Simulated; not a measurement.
**C₂H₇AlTe: geometry optimisation**

The task: find the minimum of C₂H₇AlTe nearest to the start.

Computed with an electronic-structure code. Level: RKS PBE0-D4/def2-SVP.

**1. Starting geometry**

SMILES `[CH3][AlH][CH2][TeH]`, 11 atoms, charge 0, spin multiplicity 1.

Atoms are counted from 1 here; the program's logs count them from 0.

Bond lengths: C1–Al2 1.970 Å, C1–H5 1.110 Å, C1–H6 1.110 Å, C1–H7 1.113 Å, Al2–C3 1.978 Å, Al2–Te4 2.888 Å, Al2–H8 1.604 Å, C3–Te4 2.244 Å, C3–H9 1.107 Å, C3–H10 1.109 Å, Te4–H11 1.682 Å. Angles: Al2–C1–H5 112.4°, Al2–C1–H6 112.2°, Al2–C1–H7 110.5°, H5–C1–H6 107.9°, H5–C1–H7 106.6°, H6–C1–H7 107.0°, C1–Al2–C3 119.8°, C1–Al2–Te4 110.3°, C1–Al2–H8 124.3°, C3–Al2–Te4 50.8°, C3–Al2–H8 115.6°, Te4–Al2–H8 107.8°, Al2–C3–Te4 86.1°, Al2–C3–H9 125.3°, Al2–C3–H10 119.0°, Te4–C3–H9 106.7°, Te4–C3–H10 103.2°, H9–C3–H10 109.5° and more.

Geometry (Å):

```xyz
11
charge 0, multiplicity 1
C    -1.0771    1.4409   -0.0592
Al    0.4470    0.3838   -0.7241
C     1.3755   -0.8738    0.4873
Te   -0.0293   -2.4337   -0.3064
H    -1.8901    1.5285   -0.8098
H    -1.5133    1.0109    0.8669
H    -0.7554    2.4777    0.1845
H     1.1058    0.5602   -2.1759
H     1.2779   -0.8885    1.5901
H     2.3735   -1.2615    0.1988
H    -1.2492   -2.0016    0.7683
```

**2. Relaxation**

The input, input.yaml:

```yaml
crystal:
  periodic: [false, false, false]
  atoms:
    - { symbol: C, position_ang: [-1.077065, 1.440939, -0.05916] }
    - { symbol: Al, position_ang: [0.447027, 0.383825, -0.724116] }
    - { symbol: C, position_ang: [1.375475, -0.873763, 0.487288] }
    - { symbol: Te, position_ang: [-0.029334, -2.433667, -0.306364] }
    - { symbol: H, position_ang: [-1.890081, 1.528473, -0.809826] }
    - { symbol: H, position_ang: [-1.513263, 1.010905, 0.86688] }
    - { symbol: H, position_ang: [-0.755375, 2.477696, 0.184452] }
    - { symbol: H, position_ang: [1.105796, 0.560197, -2.175925] }
    - { symbol: H, position_ang: [1.277948, -0.888536, 1.59009] }
    - { symbol: H, position_ang: [2.373476, -1.261497, 0.198764] }
    - { symbol: H, position_ang: [-1.249204, -2.001573, 0.768318] }
basis:
  gaussian: { orbitals: def2-SVP }
hamiltonian:
  xc: pbe0
  dispersion: d4
output:
  forces: true
relax:
  f_tol: 0.003
  max_steps: 120
```

Started as:

```bash
dft run input.yaml --threads 1 --pin off --max-ram 2560MiB --backend cpu --events-out ev --progress --plain --runs-dir out
```

Output:

```text
Warning: RAYON_NUM_THREADS=1 ignored (pool sized by the plan → 1); use --threads N
The last accepted step is kept in <dir> (removed where the run ends without a failure and the disk answers)
Engine: dft, aarch64-unknown-linux-gnu
Functional definition: PBE0
  parameter a = 0.25
  parameter kappa = 0.804
  parameter beta = 0.06672455060314922
  exchange = (1 - a)*pbe_x(kappa = kappa, mu = beta*pi^2/3) + a*exact_x
  correlation = pbe_c(beta = beta)
1258 factors; integrals over basis functions are off by at most 3.7e-4 eV
mean field evaluation 1: about -16059.5433 eV, gradient 6.0e1 eV
mean field evaluation 2: about -16050.3295 eV, gradient 7.7e1 eV
mean field evaluation 4: about -16068.7924 eV, gradient 5.5e0 eV
mean field evaluation 8: about -16068.9039 eV, gradient 7.6e-2 eV
mean field evaluation 16: about -16068.9039 eV, gradient 1.3e-5 eV
mean field -16068.90392633 eV, -590.5213273982 hartree, gradient 1.3e-5 eV, S^2 0.000000; 0 other end points of the search recorded, 0 dependent functions left out
the calculation of the forces begins
reference -16068.90395663 eV, -590.5213285119 hartree; 28, 28 occupied and 79, 79 virtual orbitals, 1258 factors
relax step   1: F+E_penalty+E_count = -16069.12253511 eV  Δ(F+E_penalty+E_count) = +0.000e0 eV  max|allowed force component| = 3.031e-1 eV/Å  Δτ_max = 0.0000 Å  (27 SCF iters, accepted)
these checks for a lower state are left out or cut short: starts, cluster_reference, orbital_swaps, neighbouring_geometries, increment
1258 factors; integrals over basis functions are off by at most 3.6e-4 eV
mean field -16068.91465874 eV, -590.5217218072 hartree, gradient 1.2e-5 eV, S^2 0.000000; 0 other end points of the search recorded, 0 dependent functions left out
the calculation of the forces begins
reference -16068.91468894 eV, -590.5217229168 hartree; 28, 28 occupied and 79, 79 virtual orbitals, 1258 factors
relax step   2: F+E_penalty+E_count = -16069.13436180 eV  Δ(F+E_penalty+E_count) = -1.183e-2 eV  max|allowed force component| = 2.204e-1 eV/Å  Δτ_max = 0.0350 Å  (31 SCF iters, accepted)
these checks for a lower state are left out or cut short: starts, cluster_reference, orbital_swaps, neighbouring_geometries, increment
1258 factors; integrals over basis functions are off by at most 3.6e-4 eV
mean field -16068.91776449 eV, -590.5218359413 hartree, gradient 1.2e-5 eV, S^2 0.000000; 0 other end points of the search recorded, 0 dependent functions left out
the calculation of the forces begins
reference -16068.91779470 eV, -590.5218370517 hartree; 28, 28 occupied and 79, 79 virtual orbitals, 1258 factors
relax step   3: F+E_penalty+E_count = -16069.13727674 eV  Δ(F+E_penalty+E_count) = -2.915e-3 eV  max|allowed force component| = 9.452e-2 eV/Å  Δτ_max = 0.0348 Å  (30 SCF iters, accepted)
these checks for a lower state are left out or cut short: starts, cluster_reference, orbital_swaps, neighbouring_geometries, increment
1258 factors; integrals over basis functions are off by at most 3.6e-4 eV
mean field evaluation 32: about -16068.9185 eV, gradient 5.7e-1 eV
mean field -16068.91930993 eV, -590.5218927351 hartree, gradient 8.3e-6 eV, S^2 0.000000; 0 other end points of the search recorded, 0 dependent functions left out
the calculation of the forces begins
reference -16068.91934016 eV, -590.5218938460 hartree; 28, 28 occupied and 79, 79 virtual orbitals, 1258 factors
relax step   4: F+E_penalty+E_count = -16069.13867365 eV  Δ(F+E_penalty+E_count) = -1.397e-3 eV  max|allowed force component| = 2.686e-2 eV/Å  Δτ_max = 0.0121 Å  (25 SCF iters, accepted)
these checks for a lower state are left out or cut short: starts, cluster_reference, orbital_swaps, neighbouring_geometries, increment
1258 factors; integrals over basis functions are off by at most 3.6e-4 eV
mean field -16068.91947366 eV, -590.5218987523 hartree, gradient 1.4e-5 eV, S^2 0.000000; 0 other end points of the search recorded, 0 dependent functions left out
the calculation of the forces begins
reference -16068.91950390 eV, -590.5218998633 hartree; 28, 28 occupied and 79, 79 virtual orbitals, 1258 factors
relax step   5: F+E_penalty+E_count = -16069.13879840 eV  Δ(F+E_penalty+E_count) = -1.248e-4 eV  max|allowed force component| = 1.042e-2 eV/Å  Δτ_max = 0.0052 Å  (24 SCF iters, accepted)
these checks for a lower state are left out or cut short: starts, cluster_reference, orbital_swaps, neighbouring_geometries, increment
1258 factors; integrals over basis functions are off by at most 3.6e-4 eV
mean field -16068.91957015 eV, -590.5219022980 hartree, gradient 1.5e-5 eV, S^2 0.000000; 0 other end points of the search recorded, 0 dependent functions left out
the calculation of the forces begins
reference -16068.91960038 eV, -590.5219034092 hartree; 28, 28 occupied and 79, 79 virtual orbitals, 1258 factors
relax step   6: F+E_penalty+E_count = -16069.13883631 eV  Δ(F+E_penalty+E_count) = -3.791e-5 eV  max|allowed force component| = 5.091e-3 eV/Å  Δτ_max = 0.0057 Å  (23 SCF iters, accepted)
these checks for a lower state are left out or cut short: starts, cluster_reference, orbital_swaps, neighbouring_geometries, increment
1258 factors; integrals over basis functions are off by at most 3.6e-4 eV
mean field -16068.91960576 eV, -590.5219036068 hartree, gradient 1.7e-5 eV, S^2 0.000000; 0 other end points of the search recorded, 0 dependent functions left out
the calculation of the forces begins
reference -16068.91963601 eV, -590.5219047185 hartree; 28, 28 occupied and 79, 79 virtual orbitals, 1258 factors
relax step   7: F+E_penalty+E_count = -16069.13883836 eV  Δ(F+E_penalty+E_count) = -2.052e-6 eV  max|allowed force component| = 1.252e-2 eV/Å  Δτ_max = 0.0110 Å  (23 SCF iters, accepted)
these checks for a lower state are left out or cut short: starts, cluster_reference, orbital_swaps, neighbouring_geometries, increment
1258 factors; integrals over basis functions are off by at most 3.6e-4 eV
mean field -16068.91971080 eV, -590.5219074669 hartree, gradient 1.2e-5 eV, S^2 0.000000; 0 other end points of the search recorded, 0 dependent functions left out
the calculation of the forces begins
reference -16068.91974106 eV, -590.5219085789 hartree; 28, 28 occupied and 79, 79 virtual orbitals, 1258 factors
relax step   8: F+E_penalty+E_count = -16069.13888577 eV  Δ(F+E_penalty+E_count) = -4.741e-5 eV  max|allowed force component| = 5.299e-3 eV/Å  Δτ_max = 0.0052 Å  (23 SCF iters, accepted)
these checks for a lower state are left out or cut short: starts, cluster_reference, orbital_swaps, neighbouring_geometries, increment
1258 factors; integrals over basis functions are off by at most 3.6e-4 eV
mean field evaluation 64: about -16068.9197 eV, gradient 1.6e-4 eV
mean field -16068.91972556 eV, -590.5219080093 hartree, gradient 1.2e-5 eV, S^2 0.000000; 0 other end points of the search recorded, 0 dependent functions left out
the calculation of the forces begins
reference -16068.91975582 eV, -590.5219091214 hartree; 28, 28 occupied and 79, 79 virtual orbitals, 1258 factors
relax step   9: F+E_penalty+E_count = -16069.13889748 eV  Δ(F+E_penalty+E_count) = -1.170e-5 eV  max|allowed force component| = 2.126e-3 eV/Å  Δτ_max = 0.0038 Å  (23 SCF iters, accepted)
these checks for a lower state are left out or cut short: starts, cluster_reference, orbital_swaps, neighbouring_geometries, increment
1258 factors; integrals over basis functions are off by at most 3.6e-4 eV
mean field -16068.91976235 eV, -590.5219093612 hartree, gradient 6.7e-6 eV, S^2 0.000000; 0 other end points of the search recorded, 0 dependent functions left out
the calculation of the forces begins
reference -16068.91979262 eV, -590.5219104736 hartree; 28, 28 occupied and 79, 79 virtual orbitals, 1258 factors
relax step  10: F+E_penalty+E_count = -16069.13890284 eV  Δ(F+E_penalty+E_count) = -5.363e-6 eV  max|allowed force component| = 1.483e-3 eV/Å  Δτ_max = 0.0058 Å  (23 SCF iters, accepted)
these checks for a lower state are left out or cut short: starts, cluster_reference, orbital_swaps, neighbouring_geometries, increment
1258 factors; integrals over basis functions are off by at most 3.6e-4 eV
mean field -16068.91976989 eV, -590.5219096386 hartree, gradient 5.7e-5 eV, S^2 0.000000; 0 other end points of the search recorded, 0 dependent functions left out
the calculation of the forces begins
reference -16068.91980017 eV, -590.5219107512 hartree; 28, 28 occupied and 79, 79 virtual orbitals, 1258 factors
relax step  11: F+E_penalty+E_count = -16069.13890503 eV  Δ(F+E_penalty+E_count) = -2.192e-6 eV  max|allowed force component| = 1.146e-3 eV/Å  Δτ_max = 0.0035 Å  (20 SCF iters, accepted)
these checks for a lower state are left out or cut short: starts, cluster_reference, orbital_swaps, neighbouring_geometries, increment
1258 factors; integrals over basis functions are off by at most 3.6e-4 eV
mean field -16068.91975467 eV, -590.5219090792 hartree, gradient 7.5e-5 eV, S^2 0.000000; 0 other end points of the search recorded, 0 dependent functions left out
the calculation of the forces begins
reference -16068.91978495 eV, -590.5219101919 hartree; 28, 28 occupied and 79, 79 virtual orbitals, 1258 factors
relax step  12: F+E_penalty+E_count = -16069.13890610 eV  Δ(F+E_penalty+E_count) = -1.071e-6 eV  max|allowed force component| = 1.433e-3 eV/Å  Δτ_max = 0.0043 Å  (20 SCF iters, accepted)
1258 factors; integrals over basis functions are off by at most 3.6e-4 eV
mean field evaluation 96: about -16068.9198 eV, gradient 5.4e-5 eV
mean field -16068.91975467 eV, -590.5219090792 hartree, gradient 7.5e-5 eV, S^2 0.000000; 1 other end points of the search recorded, 0 dependent functions left out
the calculation of the forces begins
reference -16068.91978495 eV, -590.5219101919 hartree; 28, 28 occupied and 79, 79 virtual orbitals, 1258 factors
Total energy: -16069.13893638 eV, -590.5299638585 hartree
Atom 0 at    -1.066977     1.442511    -0.055363 Å, force    -0.000481     0.000556    -0.000336 eV/Å
Atom 1 at     0.452717     0.392421    -0.707459 Å, force     0.000343    -0.000518    -0.001251 eV/Å
Atom 2 at     1.356228    -0.885786     0.479741 Å, force    -0.001179     0.001421     0.000887 eV/Å
Atom 3 at    -0.025616    -2.424876    -0.309631 Å, force     0.000688    -0.000850    -0.000870 eV/Å
Atom 4 at    -1.884677     1.481673    -0.793380 Å, force     0.000309     0.000163     0.000404 eV/Å
Atom 5 at    -1.480353     1.048358     0.887114 Å, force     0.000374    -0.000396    -0.000033 eV/Å
Atom 6 at    -0.762238     2.486700     0.134428 Å, force    -0.000271    -0.000093    -0.000002 eV/Å
Atom 7 at     1.102863     0.576815    -2.149477 Å, force    -0.000442    -0.000020     0.001314 eV/Å
Atom 8 at     1.254427    -0.897357     1.573106 Å, force     0.000425     0.000512     0.000323 eV/Å
Atom 9 at     2.354188    -1.253410     0.198511 Å, force     0.000034    -0.001433    -0.000518 eV/Å
Atom 10 at    -1.235162    -2.024051     0.762812 Å, force     0.000202     0.000658     0.000083 eV/Å
Dipole moment:    -0.013029    -0.133191     0.272389 e Å
```

Run time: 83 s. Hardware: 1 thread of Arm Neoverse V1, shared host; peak memory 0.25 GiB.

The steps of the relaxation:

| step | energy from step 1 (eV) | largest force component (eV/Å) |
| --- | --- | --- |
| 1 | 0.0000 | 0.3031 |
| 2 | -0.0118 | 0.2204 |
| 3 | -0.0147 | 0.0945 |
| 4 | -0.0161 | 0.0269 |
| 5 | -0.0163 | 0.0104 |
| 6 | -0.0163 | 0.0051 |
| 7 | -0.0163 | 0.0125 |
| 8 | -0.0164 | 0.0053 |
| 9 | -0.0164 | 0.0021 |
| 10 | -0.0164 | 0.0015 |
| 11 | -0.0164 | 0.0011 |
| 12 | -0.0164 | 0.0014 |

Bonds that changed most:

| bond | before (Å) | after (Å) | change (Å) |
| --- | --- | --- | --- |
| C3–Te4 | 2.244 | 2.214 | -0.030 |
| Te4–H11 | 1.682 | 1.665 | -0.017 |
| Al2–C3 | 1.978 | 1.965 | -0.013 |
| Al2–H8 | 1.604 | 1.593 | -0.011 |
| C1–Al2 | 1.970 | 1.959 | -0.011 |
| C3–H9 | 1.107 | 1.098 | -0.009 |
| C3–H10 | 1.109 | 1.100 | -0.009 |
| C1–H7 | 1.113 | 1.104 | -0.008 |

**3. Summary of results**

| quantity | value |
| --- | --- |
| energy gained | 0.0164 eV |
| root mean square move | 0.033 Å |
| dipole moment | 1.46 D |

In words: Bond lengths: C1–Al2 1.959 Å, C1–H5 1.102 Å, C1–H6 1.102 Å, C1–H7 1.104 Å, Al2–C3 1.965 Å, Al2–Te4 2.885 Å, Al2–H8 1.593 Å, C3–Te4 2.214 Å, C3–H9 1.098 Å, C3–H10 1.100 Å, Te4–H11 1.665 Å. Angles: Al2–C1–H5 111.8°, Al2–C1–H6 112.6°, Al2–C1–H7 110.5°, H5–C1–H6 107.9°, H5–C1–H7 106.6°, H6–C1–H7 107.1°, C1–Al2–C3 120.3°, C1–Al2–Te4 110.4°, C1–Al2–H8 123.8°, C3–Al2–Te4 50.0°, C3–Al2–H8 115.8°, Te4–Al2–H8 107.8°, Al2–C3–Te4 87.1°, Al2–C3–H9 124.5°, Al2–C3–H10 118.7°, Te4–C3–H9 106.8°, Te4–C3–H10 104.0°, H9–C3–H10 109.6° and more. No frequencies were computed here.
